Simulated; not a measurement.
# As2CO3: one candidate of a structure search

The task: take a trial cell of As2CO3 to zero force and stress.

Computed with an electronic-structure code (DFT PBE, scalar-relativistic, plane waves, PAW, unless a step's input says otherwise).

**1. The system as given**

The structure is orthorhombic, space group Pmmm (No. 47). The conventional cell has a = 4.131 Å, b = 4.843 Å, c = 5.201 Å, α = 90.00°, β = 90.00°, γ = 90.00°. Around As (site symmetry mmm) lie 2 O at 1.31 Å. Around As (site symmetry mmm) lie 2 As at 2.07 Å. Around C (site symmetry mmm) lie 2 As at 2.60 Å and 4 O at 2.91 Å. O (site symmetry m2m) is surrounded by 1 As at 1.31 Å. O (site symmetry mmm) is surrounded by 4 O at 2.35 Å and 2 As at 2.42 Å.

Structure file:

```cif
data_structure
_symmetry_space_group_name_H-M 'Pmmm'
_symmetry_Int_Tables_number 47
_cell_length_a 4.1311
_cell_length_b 4.8435
_cell_length_c 5.2013
_cell_angle_alpha 90.000
_cell_angle_beta 90.000
_cell_angle_gamma 90.000
_cell_volume 104.07
loop_
_atom_site_label
_atom_site_type_symbol
_atom_site_symmetry_multiplicity
_atom_site_Wyckoff_symbol
_atom_site_fract_x
_atom_site_fract_y
_atom_site_fract_z
_atom_site_occupancy
As1 As 1 b 0.50000 0.00000 0.00000 1
As2 As 1 a 0.00000 0.00000 0.00000 1
C1 C 1 d 0.50000 0.00000 0.50000 1
O1 O 2 o 0.50000 0.72943 0.00000 1
O2 O 1 e 0.00000 0.50000 0.00000 1
```

Recipe of the guess: random cell by space group and Wyckoff sites (Pmmm, No. 47). The dimensions are guesses.

**2. Probe: one point on a coarse mesh**

input.yaml

```yaml
crystal:
  lattice:
    - [4.13105545, 0.0, 0.0]
    - [0.0, 4.84347001, 0.0]
    - [0.0, 0.0, 5.20130551]
  atoms:
    - { symbol: As, position: [0.5, 0.0, 0.0] }
    - { symbol: As, position: [0.0, 0.0, 0.0] }
    - { symbol: C, position: [0.5, 0.0, 0.5] }
    - { symbol: O, position: [0.5, 0.72943018, 0.0] }
    - { symbol: O, position: [0.5, 0.27056982, 0.0] }
    - { symbol: O, position: [0.0, 0.5, 0.0] }
basis:
  ecutwfc: 420
kpoints:
  mp_grid: { grid: [4, 4, 4] }
hamiltonian:
  xc: pbe
scf:
  occupations: { method: gaussian, width: 0.1 }
  lower_state_search: "off"
output:
  forces: true
  stress: true
  eigenvalues: true
```

The run is started by

```sh
$ dft run input.yaml --threads 1 --pin off --max-ram 2560MiB --backend cpu --events-out ev --progress --plain --runs-dir out
```

The log of the run, cut to the lines that bear on the results:

```text
[...]
SCF converged after 11 iterations
Free energy (F): -11633.465145 eV
[...]
E sigma→0 (E₀):  -11633.446902 eV
Entropy (-TS):   -0.036487 eV (-6.081 meV/atom)
Fermi energy:    3.911131 eV
[...]
--- Forces (eV/Å), atoms counted from 1 ---
  atom   1  As     0.00000000     0.00000000     0.00000000
  atom   2  As    -0.00000000     0.00000000     0.00000000
  atom   3  C     -0.00000000     0.00000000     0.00000000
  atom   4  O      0.00000000   -39.81431604     0.00000000
  atom   5  O      0.00000000    39.81431604     0.00000000
  atom   6  O      0.00000000     0.00000000     0.00000000
[...]
--- Stress (GPa, compression-positive) ---
       68.445107       0.000000       0.000000
        0.000000     159.223855       0.000000
        0.000000       0.000000      -6.692683
  P = ⅓ Tr σ = 73.6588 GPa (736.588 kbar)
--- Band table (eV; the first three rows and the last of 27) ---
[...]
```

Run time: 12 s. Hardware: 1 thread of Arm Neoverse N1, shared host; peak memory 0.37 GiB.

From the probe: pressure 73.7 GPa, largest force 39.81 eV/Å, gap on this mesh none (metal). A guess like this is first relaxed loosely on the coarse mesh.

(Continued in part 2 of 3.)
